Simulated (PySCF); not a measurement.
# One shape, several levels: C4H7FSi (SMILES CC1=C(F)[SiH2]C1)

Aim: a comparison of 6 runs (HF/STO-3G, HF/3-21G, B3LYP/6-31G*, BLYP/6-31G**, PBE0/def2-SVP, PBE0/6-311G**) of C4H7FSi. The job is set up through a Python script.

Program for the calculation: PySCF 2.14.0.

### 1 The system as given

C4H7FSi has 13 atoms, charge 0, and is taken as a singlet. SMILES: `CC1=C(F)[SiH2]C1`. Geometry: relaxed at GFN2-xTB.

Bond lengths: C1–C2 1.487 Å, C2–C3 1.339 Å, C3–F4 1.357 Å, C3–Si5 1.887 Å, C2–C6 1.514 Å, Si5–C6 1.930 Å, C1–H7 1.090 Å, C1–H8 1.090 Å, C1–H9 1.087 Å, Si5–H10 1.460 Å, Si5–H11 1.460 Å, C6–H12 1.089 Å, C6–H13 1.089 Å. Some angles: C1–C2–C3 131.6°, C1–C2–C6 125.7°, C3–C2–C6 102.6°, C2–C3–F4 126.5°, C2–C3–Si5 96.6°, F4–C3–Si5 136.9°, C3–Si5–C6 71.5°, C2–C6–Si5 89.3°, C2–C1–H7 110.4°, C2–C1–H8 110.4°.

### 2 Energy and forces at HF/STO-3G (run 1)

Input file job.py:

```python
# CC1=C(F)[SiH2]C1
import pyscf.grad
from pyscf import gto, scf

mol = gto.M(
    atom=[
    ('C', (-1.137840, -0.772160, 1.353330)),
    ('C', (-0.261130, -0.274890, 0.260400)),
    ('C', (0.244190, -0.881810, -0.820820)),
    ('F', (0.053560, -2.175470, -1.181960)),
    ('Si', (1.178060, 0.613810, -1.494340)),
    ('C', (0.284530, 1.131910, 0.135630)),
    ('H', (-0.666690, -1.610060, 1.867600)),
    ('H', (-2.085130, -1.129450, 0.948360)),
    ('H', (-1.337360, 0.017960, 2.073240)),
    ('H', (2.636480, 0.570300, -1.447050)),
    ('H', (0.679540, 1.216980, -2.726730)),
    ('H', (0.914430, 1.412500, 0.978650)),
    ('H', (-0.502620, 1.880400, 0.053680)),
],
    verbose=4,
    basis='sto-3g',
    max_memory=1860,
    spin=0,
)

hf = scf.RHF(mol)
hf.conv_tol = 1e-10
hf.kernel()
if not hf.converged:
    hf = hf.newton().run(hf.mo_coeff, hf.mo_occ)

energy = hf.e_tot
print('E = %.10f Eh' % energy)
grad = hf.Gradients().kernel()
hf.analyze()
```

The run is started by

```sh
OMP_NUM_THREADS=1 python job.py
```

Standard output:

```text
PySCF version 2.14.0

[... 84 lines left out ...]
Nuclear Repulsion Energy =             284.117117934615976
[... 10 lines left out ...]
MO #5   energy= -11.0003693918433  occ= 2
[... 8 lines left out ...]
MO #14  energy= -0.820394691055153 occ= 2
[... 8 lines left out ...]
MO #23  energy= -0.438067290992068 occ= 2
[... 8 lines left out ...]
MO #32  energy= 0.573094259822855  occ= 0
[... 8 lines left out ...]
MO #41  energy= 1.09983288381959   occ= 0
[... 57 lines left out ...]
Dipole moment(X, Y, Z, Debye):  0.68124,  1.31402, -0.38016
```

It took 6.9 s on 1 thread of Intel Xeon at 2.70GHz, shared host; peak memory 0.12 GiB.

### 3 Energy and forces at HF/3-21G (run 2)

Input file run.py:

```python
import pyscf.grad
from pyscf import gto, scf

mol = gto.M(
    atom='''
C     -2.150206    -1.459171     2.557423
C     -0.493464    -0.519467     0.492085
C      0.461452    -1.666379    -1.551125
F      0.101214    -4.111042    -2.233581
Si     2.226211     1.159933    -2.823893
C      0.537684     2.139000     0.256304
H     -1.259862    -3.042572     3.529253
H     -3.940325    -2.134351     1.792141
H     -2.527244     0.033939     3.917856
H      4.982225     1.077711    -2.734528
H      1.284144     2.299759    -5.152773
H      1.728022     2.669238     1.849380
H     -0.949814     3.553441     0.101440
''',
    basis='3-21g',
    max_memory=1860,
    spin=0,
    verbose=4,
    unit='bohr',
)

hf = scf.RHF(mol)
hf.conv_tol = 1e-10
hf.kernel()
if not hf.converged:
    hf = hf.newton().run(hf.mo_coeff, hf.mo_occ)

e_tot = hf.e_tot
print('E(%s) = %.9f' % ('HF', e_tot))
grad = hf.Gradients().kernel()
dip = hf.dip_moment()
pop, q = hf.mulliken_pop()
```

The run is started by

```sh
OMP_NUM_THREADS=1 python run.py
```

Standard output:

```text
PySCF version 2.14.0

[... 71 lines left out ...]
converged SCF energy = -540.932119692256
[... 12 lines left out ...]
Dipole moment(X, Y, Z, Debye):  0.14108,  1.98601,  0.78701
[... 86 lines left out ...]
charge of   12H =      0.22762
```

Wall time 7.8 s (1 thread of Intel Xeon at 2.70GHz, shared host); peak memory 0.14 GiB.

### 4 Energy and forces at B3LYP/6-31G(d) (spherical functions) (run 3)

Input file input.py:

```python
from pyscf import gto, dft

mol = gto.Mole()
mol.atom = '''
C     -1.137840    -0.772160     1.353330
C     -0.261130    -0.274890     0.260400
C      0.244190    -0.881810    -0.820820
F      0.053560    -2.175470    -1.181960
Si     1.178060     0.613810    -1.494340
C      0.284530     1.131910     0.135630
H     -0.666690    -1.610060     1.867600
H     -2.085130    -1.129450     0.948360
H     -1.337360     0.017960     2.073240
H      2.636480     0.570300    -1.447050
H      0.679540     1.216980    -2.726730
H      0.914430     1.412500     0.978650
H     -0.502620     1.880400     0.053680
'''
mol.basis = '6-31g*'
mol.spin = 0
mol.max_memory = 1860
mol.verbose = 3
mol.build()

calc0 = dft.RKS(mol)
calc0.xc = 'b3lyp'
calc0.conv_tol = 1e-10
calc0.grids.level = 5
calc0.kernel()
if not calc0.converged:
    calc0 = calc0.newton().run(calc0.mo_coeff, calc0.mo_occ)

energy = calc0.e_tot
print(f'total energy: {energy:.8f} hartree')
grad = calc0.nuc_grad_method().kernel()
dip = calc0.dip_moment()
pop, q = calc0.mulliken_pop()
```

The run is started by

```sh
OMP_NUM_THREADS=1 python input.py
```

Standard output:

```text
converged SCF energy = -545.916799665222
total energy: -545.91679967 hartree
[... 8 lines left out ...]
Dipole moment(X, Y, Z, Debye): -0.11891,  1.34138,  0.85912
[... 116 lines left out ...]
charge of   12H =      0.15616
```

It took 93 s on 1 thread of Intel Xeon at 2.70GHz, shared host; peak memory 1.1 GiB.

Runs 4 to 5 aren't shown in full; the table further down has their settings and results.

### 5 Energy and forces at PBE0/6-311G(d,p) (run 6)

Input file job.py:

```python
# CC1=C(F)[SiH2]C1
from pyscf import gto, dft

mol = gto.Mole()
mol.atom = [
    ('C', (-1.137840, -0.772160, 1.353330)),
    ('C', (-0.261130, -0.274890, 0.260400)),
    ('C', (0.244190, -0.881810, -0.820820)),
    ('F', (0.053560, -2.175470, -1.181960)),
    ('Si', (1.178060, 0.613810, -1.494340)),
    ('C', (0.284530, 1.131910, 0.135630)),
    ('H', (-0.666690, -1.610060, 1.867600)),
    ('H', (-2.085130, -1.129450, 0.948360)),
    ('H', (-1.337360, 0.017960, 2.073240)),
    ('H', (2.636480, 0.570300, -1.447050)),
    ('H', (0.679540, 1.216980, -2.726730)),
    ('H', (0.914430, 1.412500, 0.978650)),
    ('H', (-0.502620, 1.880400, 0.053680)),
]
mol.charge = 0
mol.spin = 0
mol.basis = '6-311g**'
mol.max_memory = 1860
mol.verbose = 4
mol.build()

mf = dft.RKS(mol)
mf.xc = 'pbe0'
mf.conv_tol = 1e-10
mf.grids.level = 5
mf.kernel()
if not mf.converged:
    mf = mf.newton().run(mf.mo_coeff, mf.mo_occ)

etot = mf.e_tot
print('Final energy', etot)
grad = mf.nuc_grad_method().kernel()
dip = mf.dip_moment()
pop, q = mf.mulliken_pop()
```

The run is started by

```sh
OMP_NUM_THREADS=1 python job.py
```

Standard output:

```text
PySCF version 2.14.0

[... 82 lines left out ...]
converged SCF energy = -545.589256102773
Final energy -545.5892561027729
[... 12 lines left out ...]
Dipole moment(X, Y, Z, Debye): -0.08860,  1.50949,  0.89782
[... 172 lines left out ...]
charge of   12H =      0.15593
```

It took 2.9 min on 1 thread of Intel Xeon at 2.70GHz, shared host; peak memory 2 GiB.

### 6 Overview of the runs

```
run                               level  integration grid  energy (Eh)  dipole moment (D)  HOMO energy (eV)  LUMO energy (eV)  wall time
  1                           HF/STO-3G                 –  -537.302131               1.53             -6.88              8.88      6.9 s
  2                            HF/3-21G                 –  -540.932120               2.14             -9.34              3.70      7.8 s
  3  B3LYP/6-31G* (spherical functions)                 5  -545.916800               1.60             -6.39              0.23       93 s
  4  BLYP/6-31G** (spherical functions)                 5  -545.799349               1.45             -5.22             -0.26      2 min
  5                       PBE0/def2-SVP                 5  -545.238031               1.69             -6.89              0.30    2.3 min
  6                       PBE0/6-311G**                 5  -545.589256               1.76             -6.89              0.12    2.9 min
```

### 7 What came out

| quantity | value |
| --- | --- |
| run 6: total energy | -545.58926 Eh |
| run 6: dipole moment | 1.76 D |
| run 6: HOMO energy | -6.89 eV |
| run 6: LUMO energy | 0.12 eV |
| run 6: HOMO–LUMO gap | 7.00 eV |
| run 6: largest force on an atom | 1.776 eV/Å |

**Reading.** The dipole moment (its size) runs from 1.45 D (BLYP/6-31G**) to 2.14 D (HF/3-21G). The two ends differ in method and basis. The HOMO–LUMO gap runs from 4.96 eV (BLYP/6-31G**) to 15.76 eV (HF/STO-3G). Totals of different functionals can't be ranked against each other. In run 1 the basis is minimal, so the values are rough. All runs together took 8.9 min, the longest 2.9 min.
